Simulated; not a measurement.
This script for a polarisability from point charges of C2H4AlBr, SMILES C=[CH][AlH][Br] with the program, Python API holds a mistake.

The script reads `c2h4albr.xyz`:
```text
8

C    -1.38750    0.35580   -0.00030
C    -0.44650   -0.50520    0.38660
Al    1.45320   -0.24040   -0.08220
Br    2.11170    1.64580   -1.36420
H    -1.13620    1.23330   -0.58790
H    -2.42390    0.18480    0.27200
H    -0.71830   -1.37650    0.97360
H     2.54750   -1.29750    0.40250
```

`field_c2h4albr.py`:
```python
"""Response of C2H4AlBr to a pair of distant point charges."""

import warnings

import dft as az
import numpy as np

warnings.simplefilter("ignore", az.DeckWarning)

geometry = az.Crystal.molecule_from_extxyz("c2h4albr.xyz")

job = geometry
job = job.basis(gaussian="def2-SVP")
job = job.functional("PBE")
job = job.forces()
# charges +q and -q at -R and +R make a nearly even field 2 k q / R^2 at the centre
centre = np.mean([site.position_ang for site in geometry.cartesian_sites], axis=0)
field = 2 * 14.399645 * 3.0 / 30.0 ** 2


def dipole(axis, sign):
    arm = 30.0 * np.eye(3)[axis]
    pair = [{"charge": sign * 3.0, "position_ang": (centre - arm).tolist()}, {"charge": -sign * 3.0, "position_ang": (centre + arm).tolist()}]
    deck = job.input().set(az.key.basis.gaussian.point_charges, pair)
    return np.array(az.Session.from_dict(deck).plan().execute().report["charge_distribution"]["dipole_moment_e_ang"])


print(f"field {field:.4f} V/A")
alpha = np.array([(dipole(axis, 1) - dipole(axis, -1)) / (2 * field) * 14.399645 for axis in range(3)])
print("polarisability tensor (A^3)")
print(np.array2string(alpha, precision=3, suppress_small=True))
print(f"mean {np.trace(alpha) / 3:.3f} A^3 = {np.trace(alpha) / 3 / 0.14818471:.2f} bohr^3")
```

```console
$ python field_c2h4albr.py
Traceback (most recent call last):
  File "field_c2h4albr.py", line 13, in <module>
    job = job.basis(gaussian="def2-SVP")
          ^^^^^^^^^
AttributeError: 'Crystal' object has no attribute 'basis'
```

Why does it end like this?

The fault: settings are called on the crystal, without .calculation(). The change:

```diff
--- before
+++ after
@@ -11,3 +11,3 @@
 
-job = geometry
+job = geometry.calculation()
 job = job.basis(gaussian="def2-SVP")
```

After the fix:

Output of `python field_c2h4albr.py`:
```text
field 0.0960 V/A
polarisability tensor (A^3)
[[11.32  -0.099 -0.828]
 [-0.081  9.489 -2.372]
 [-0.826 -2.36   7.255]]
mean 9.355 A^3 = 63.13 bohr^3
```

The geometry is a force-field or estimated start, not a minimum of this method, and the basis set is short of its limit. The field of two point charges is only nearly even. Without diffuse functions polarisabilities are unreliable, as a rule too low, and they change with the bond lengths of this unrelaxed start. Run time: 16 s on 1 thread of Arm Neoverse V2, on a shared host, peak memory 0.2 GiB.

(Lines on the test bed's own set-up are left out of the output.)
